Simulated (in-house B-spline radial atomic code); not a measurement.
# At⁺ in a hard spherical wall

What does confinement do to At⁺? The free system is solved first, then the same system inside hard walls. More than one configuration is followed.

Method: non-relativistic PBE, spin-polarised, spherical fractional occupations, point nucleus, basis-set limit. Code: in-house B-spline radial atomic code version 1.

## 1. The system

```
element       : astatine (Z = 85)
charge        : +1
electrons     : 84
configuration : [Xe] 4f14 5d10 6s2 6p4
Hamiltonian   : non-relativistic
nucleus       : point
```

Outer shells as boxes (Hund's rule):

[Xe] 4f14 5d10 6s2 6p4
```
[Xe] core
4f [↑↓][↑↓][↑↓][↑↓][↑↓][↑↓][↑↓]
5d [↑↓][↑↓][↑↓][↑↓][↑↓]
6s [↑↓]
6p [↑↓][↑ ][↑ ]
```

Where spins are not typed, each open shell is filled with up spins first.

## 2. The free system

Settings of the run:

```ini
Z = 85
electrons = 84.0
configuration = [Xe] 4f14 5d10 6s2 6p4
hamiltonian = nr
method = pbe,pbe
spin_polarised = True
```

From the run's result record (rounded, not every field):

```text
{
  "status": "converged",
  "scf [iteration, energy, orbital gradient]": [
    [1, -21267.821788, 1.1],
    [2, -21268.8062367, 0.285],
    [3, -21270.2808438, 0.0317],
    [4, -21270.2922461, 0.0143],
    [5, -21270.2939963, 0.00262],
    [6, -21270.2941197, 0.000297],
    [7, -21270.2941232, 0.000135],
    [8, -21270.2941238, 2.5e-05],
    [9, -21270.2941238, 2.36e-06],
    [10, -21270.2941238, 2.23e-07]
  ],
  "energy [hartree]": {"total": -21270.2941238, "kinetic": 21265.5850434, "nuclear": -50540.3546467, "coulomb": 8388.27224386, "xc": -383.79676436},
  "orbitals [hartree, bohr; first row names the columns]": [
    ["name", "occ", "eps", "<r>", "<r^2>", "<1/r>", "r_max", "density_at_nucleus", "spin_orbit_zeta"],
    ["1s up", 1.0, -3129.747, 0.017801, 0.00042333, 84.446, 0.011817, 193020.0, "-"],
    ["1s down", 1.0, -3129.7457, 0.017801, 0.00042333, 84.446, 0.011817, 193020.0, "-"],
    ["2s up", 1.0, -532.40826, 0.074744, 0.0065443, 19.947, 0.064086, 21505.0, "-"],
    ["2s down", 1.0, -532.40775, 0.074744, 0.0065443, 19.947, 0.064086, 21505.0, "-"],
    ["2p up", 3.0, -513.48493, 0.063094, 0.0048164, 19.989, 0.04965, "-", 48.429],
    ["2p down", 3.0, -513.4839, 0.063094, 0.0048164, 19.989, 0.04965, "-", 48.429],
    ["3s up", 1.0, -129.41736, 0.18739, 0.039986, 7.7894, 0.17419, 4890.0, "-"],
    ["3s down", 1.0, -129.41661, 0.18739, 0.039986, 7.7894, 0.17419, 4890.0, "-"],
    ["3p up", 3.0, -120.33629, 0.17811, 0.036645, 7.749, 0.1635, "-", 10.714],
    ["3p down", 3.0, -120.33533, 0.17811, 0.036645, 7.749, 0.16351, "-", 10.714],
    ["3d up", 5.0, -103.38256, 0.15493, 0.027975, 7.69, 0.12796, "-", 1.755],
    ["3d down", 5.0, -103.38166, 0.15493, 0.027975, 7.69, 0.12796, "-", 1.755],
    ["4s up", 1.0, -30.179264, 0.40653, 0.18593, 3.4614, 0.3844, 1256.7, "-"],
    ["4s down", 1.0, -30.177795, 0.40653, 0.18593, 3.4615, 0.38441, 1256.7, "-"],
    ["4p up", 3.0, -26.128268, 0.40804, 0.18867, 3.3791, 0.38219, "-", 2.6314],
    ["4p down", 3.0, -26.126677, 0.40803, 0.18865, 3.3791, 0.38219, "-", 2.6315],
    ["4d up", 5.0, -18.624265, 0.40929, 0.19271, 3.2123, 0.37179, "-", 0.38491],
    ["4d down", 5.0, -18.622575, 0.40927, 0.19269, 3.2124, 0.37179, "-", 0.38493],
    ["5s up", 1.0, -5.7798075, 0.88046, 0.86647, 1.5212, 0.82075, 281.59, "-"],
    ["5s down", 1.0, -5.7756058, 0.88035, 0.8661, 1.5211, 0.82089, 281.52, "-"],
    ["5p up", 3.0, -4.3508173, 0.93406, 0.98045, 1.4215, 0.85667, "-", 0.53434],
    ["5p down", 3.0, -4.3464053, 0.93358, 0.97912, 1.4218, 0.85684, "-", 0.53446],
    ["4f up", 7.0, -8.3744418, 0.4095, 0.19823, 2.928, 0.32346, "-", 0.07167],
    ["4f down", 7.0, -8.3726273, 0.40947, 0.19819, 2.9282, 0.32345, "-", 0.07168],
    ["5d up", 5.0, -1.9647371, 1.1066, 1.4018, 1.1826, 0.95981, "-", 0.057444],
    ["5d down", 5.0, -1.9569273, 1.1025, 1.3897, 1.1859, 0.95958, "-", 0.057756],
    ["6s up", 1.0, -0.87028384, 2.1591, 5.2189, 0.58765, 1.9251, 41.201, "-"],
    ["6s down", 1.0, -0.82304576, 2.1534, 5.2051, 0.59159, 1.9089, 42.224, "-"],
    ["6p up", 3.0, -0.55169302, 2.5247, 7.187, 0.49862, 2.1977, "-", 0.061143],
    ["6p down", 1.0, -0.50287835, 2.5486, 7.3594, 0.4963, 2.1881, "-", 0.061072]
  ],
  "sum_r [bohr^k]": {"-1": 594.5924, "1": 49.48736, "2": 67.74134},
  "density_at_nucleus [bohr^-3]": 441995.4,
  "spin_density_at_nucleus [bohr^-3]": -1.005674,
  "mass_velocity [hartree]": -4462.425,
  "darwin [hartree]": 3142.586
}
```

Run time: 0.24 s. Hardware: 1 thread, shared host.

## 3. Wall at 6.59 bohr, configuration [Xe] 4f14 5d10 6s2 6p4

The settings differ from step 2 so:

```diff
@@ -6 +6,2 @@
 spin_polarised = True
+wall_radius = 6.59
```

From the record:

```text
{
  "status": "converged",
  "iterations": 10,
  "energy [hartree]": {"total": -21270.2888454, "kinetic": 21265.6399581, "nuclear": -50541.0094121, "coulomb": 8388.88792611, "xc": -383.807317553},
  "orbitals [hartree, bohr; first row names the columns]": [
    ["name", "occ", "eps", "<r>"],
    ["1s up", 1.0, -3129.7393, 0.017801],
    ["1s down", 1.0, -3129.738, 0.017801],
    ["2s up", 1.0, -532.40067, 0.074745],
    ["2s down", 1.0, -532.40015, 0.074744],
    ["2p up", 3.0, -513.47732, 0.063094],
    ["2p down", 3.0, -513.47628, 0.063094],
    ["3s up", 1.0, -129.40982, 0.18739],
    ["3s down", 1.0, -129.40906, 0.18739],
    ["3p up", 3.0, -120.32874, 0.17811],
    ["3p down", 3.0, -120.32777, 0.17811],
    ["3d up", 5.0, -103.37501, 0.15493],
    ["3d down", 5.0, -103.3741, 0.15493],
    ["4s up", 1.0, -30.171767, 0.40653],
    ["4s down", 1.0, -30.17029, 0.40653],
    ["4p up", 3.0, -26.120772, 0.40804],
    ["4p down", 3.0, -26.119172, 0.40803],
    ["4d up", 5.0, -18.616771, 0.40929],
    ["4d down", 5.0, -18.615071, 0.40927],
    ["5s up", 1.0, -5.7724963, 0.88047],
    ["5s down", 1.0, -5.7682746, 0.88036],
    ["5p up", 3.0, -4.3435317, 0.93408],
    ["5p down", 3.0, -4.3391013, 0.9336],
    ["4f up", 7.0, -8.3669523, 0.4095],
    ["4f down", 7.0, -8.3651276, 0.40947],
    ["5d up", 5.0, -1.9575865, 1.1067],
    ["5d down", 5.0, -1.9497488, 1.1026],
    ["6s up", 1.0, -0.86477616, 2.1588],
    ["6s down", 1.0, -0.8173574, 2.1527],
    ["6p up", 3.0, -0.54579202, 2.5042],
    ["6p down", 1.0, -0.49653453, 2.5207]
  ],
  "sum_r [bohr^k]": {"-1": 594.6001, "1": 49.39854, "2": 67.02518},
  "pressure [GPa]": 0.5004867,
  "energy_minus_base [hartree]": 0.00527837012
}
```

Run time: 0.1 s. Hardware: 1 thread, shared host.

energy_minus_base is the energy less that of the reference run. pressure is −dE/dV on the wall, from the slope of the orbitals there.

## 4. Wall at 3.23 bohr, configuration [Xe] 4f14 5d10 6s2 6p4

The settings differ from step 3 so:

```diff
@@ -6,2 +6,2 @@
 spin_polarised = True
-wall_radius = 6.59
+wall_radius = 3.23
```

From the record:

```text
{
  "status": "converged",
  "iterations": 9,
  "energy [hartree]": {"total": -21268.5307914, "kinetic": 21274.0866269, "nuclear": -50587.6663374, "coulomb": 8429.65456964, "xc": -384.605650554},
  "orbitals [hartree, bohr; first row names the columns]": [
    ["name", "occ", "eps", "<r>"],
    ["1s up", 1.0, -3129.1977, 0.017801],
    ["1s down", 1.0, -3129.1951, 0.017801],
    ["2s up", 1.0, -531.87533, 0.074745],
    ["2s down", 1.0, -531.87427, 0.074745],
    ["2p up", 3.0, -512.95012, 0.063094],
    ["2p down", 3.0, -512.94809, 0.063094],
    ["3s up", 1.0, -128.89302, 0.1874],
    ["3s down", 1.0, -128.89154, 0.1874],
    ["3p up", 3.0, -119.81141, 0.17812],
    ["3p down", 3.0, -119.80954, 0.17812],
    ["3d up", 5.0, -102.8569, 0.15493],
    ["3d down", 5.0, -102.85513, 0.15493],
    ["4s up", 1.0, -29.664911, 0.4066],
    ["4s down", 1.0, -29.662056, 0.40659],
    ["4p up", 3.0, -25.614111, 0.40813],
    ["4p down", 3.0, -25.611018, 0.40811],
    ["4d up", 5.0, -18.11056, 0.40942],
    ["4d down", 5.0, -18.107269, 0.40939],
    ["5s up", 1.0, -5.3036985, 0.88307],
    ["5s down", 1.0, -5.2960253, 0.88294],
    ["5p up", 3.0, -3.8806043, 0.93873],
    ["5p down", 3.0, -3.8727149, 0.93797],
    ["4f up", 7.0, -7.8615509, 0.40983],
    ["4f down", 7.0, -7.8580225, 0.40976],
    ["5d up", 5.0, -1.5175366, 1.1198],
    ["5d down", 5.0, -1.5042337, 1.1138],
    ["6s up", 1.0, -0.40458733, 1.8601],
    ["6s down", 1.0, -0.34122017, 1.8533],
    ["6p up", 3.0, 0.028590189, 1.9341],
    ["6p down", 1.0, 0.095563662, 1.9301]
  ],
  "sum_r [bohr^k]": {"-1": 595.149, "1": 46.65972, "2": 52.41334},
  "pressure [GPa]": 716.938,
  "energy_minus_base [hartree]": 1.76333244
}
```

It took 0.1 s on 1 thread, shared host.

## 5. Wall at 1.45 bohr, configuration [Xe] 4f14 5d10 6s2 6p4

The settings differ from step 4 so:

```diff
@@ -6,2 +6,2 @@
 spin_polarised = True
-wall_radius = 3.23
+wall_radius = 1.45
```

From the record:

```text
{
  "status": "converged",
  "iterations": 9,
  "energy [hartree]": {"total": -21174.6672841, "kinetic": 21584.5727108, "nuclear": -51270.8575993, "coulomb": 8908.46556731, "xc": -396.847962894},
  "orbitals [hartree, bohr; first row names the columns]": [
    ["name", "occ", "eps", "<r>"],
    ["1s up", 1.0, -3121.3314, 0.017802],
    ["1s down", 1.0, -3121.3088, 0.017802],
    ["2s up", 1.0, -524.50895, 0.074771],
    ["2s down", 1.0, -524.49756, 0.074771],
    ["2p up", 3.0, -505.49443, 0.06312],
    ["2p down", 3.0, -505.47514, 0.063121],
    ["3s up", 1.0, -122.12795, 0.18764],
    ["3s down", 1.0, -122.11385, 0.18764],
    ["3p up", 3.0, -113.00879, 0.17839],
    ["3p down", 3.0, -112.99145, 0.17839],
    ["3d up", 5.0, -95.962472, 0.15524],
    ["3d down", 5.0, -95.945595, 0.15524],
    ["4s up", 1.0, -23.566129, 0.41064],
    ["4s down", 1.0, -23.541991, 0.41055],
    ["4p up", 3.0, -19.524456, 0.41312],
    ["4p down", 3.0, -19.498425, 0.41302],
    ["4d up", 5.0, -12.038775, 0.41727],
    ["4d down", 5.0, -12.011403, 0.41712],
    ["5s up", 1.0, -0.4443561, 0.82977],
    ["5s down", 1.0, -0.40691833, 0.82968],
    ["5p up", 3.0, 1.1087927, 0.84543],
    ["5p down", 3.0, 1.1464583, 0.8452],
    ["4f up", 7.0, -1.84055, 0.42786],
    ["4f down", 7.0, -1.8123166, 0.42756],
    ["5d up", 5.0, 3.9647919, 0.86933],
    ["5d down", 5.0, 4.0035825, 0.86883],
    ["6s up", 1.0, 12.424543, 0.8873],
    ["6s down", 1.0, 12.517412, 0.88698],
    ["6p up", 3.0, 13.865498, 0.87604],
    ["6p down", 1.0, 13.958524, 0.87594]
  ],
  "sum_r [bohr^k]": {"-1": 603.1866, "1": 37.72186, "2": 27.02129},
  "pressure [GPa]": 319006.1,
  "energy_minus_base [hartree]": 95.6268397
}
```

It took 0.08 s on 1 thread, shared host.

## 6. Wall at 6.59 bohr, configuration [Xe] 4f14 5d10 6s1 6p4 6d1

Settings of the run:

```ini
Z = 85
electrons = 84.0
configuration = [Xe] 4f14 5d10 6s1 6p4 6d1
hamiltonian = nr
method = pbe,pbe
spin_polarised = True
wall_radius = 6.59
```

From the record:

```text
{
  "status": "converged",
  "iterations": 10,
  "energy [hartree]": {"total": -21269.6069718, "kinetic": 21265.0969677, "nuclear": -50530.7562056, "coulomb": 8379.78459596, "xc": -383.73232994},
  "orbitals [hartree, bohr; first row names the columns]": [
    ["name", "occ", "eps", "<r>"],
    ["1s up", 1.0, -3129.855, 0.017801],
    ["1s down", 1.0, -3129.8525, 0.017801],
    ["2s up", 1.0, -532.51328, 0.074744],
    ["2s down", 1.0, -532.51169, 0.074744],
    ["2p up", 3.0, -513.59002, 0.063094],
    ["2p down", 3.0, -513.58792, 0.063094],
    ["3s up", 1.0, -129.52283, 0.18739],
    ["3s down", 1.0, -129.52113, 0.18739],
    ["3p up", 3.0, -120.44176, 0.17811],
    ["3p down", 3.0, -120.43982, 0.17811],
    ["3d up", 5.0, -103.48784, 0.15493],
    ["3d down", 5.0, -103.48593, 0.15493],
    ["4s up", 1.0, -30.285074, 0.40653],
    ["4s down", 1.0, -30.281924, 0.40652],
    ["4p up", 3.0, -26.234101, 0.40804],
    ["4p down", 3.0, -26.23074, 0.40802],
    ["4d up", 5.0, -18.730099, 0.40929],
    ["4d down", 5.0, -18.726491, 0.40925],
    ["5s up", 1.0, -5.8856726, 0.88035],
    ["5s down", 1.0, -5.875996, 0.87996],
    ["5p up", 3.0, -4.4564168, 0.93383],
    ["5p down", 3.0, -4.4459385, 0.93267],
    ["4f up", 7.0, -8.4803232, 0.4095],
    ["4f down", 7.0, -8.4764551, 0.40943],
    ["5d up", 5.0, -2.0688802, 1.1049],
    ["5d down", 5.0, -2.0510043, 1.0972],
    ["6s up", 1.0, -0.95106162, 2.1262],
    ["6p up", 3.0, -0.6212467, 2.4459],
    ["6p down", 1.0, -0.52839479, 2.4665],
    ["6d up", 1.0, -0.18278509, 3.2962]
  ],
  "sum_r [bohr^k]": {"-1": 594.4795, "1": 50.23975, "2": 72.19946},
  "pressure [GPa]": 1.462773,
  "energy_minus_base [hartree]": 0.687151949
}
```

Run time: 0.13 s. Hardware: 1 thread, shared host.

[end of part 1 of 2]
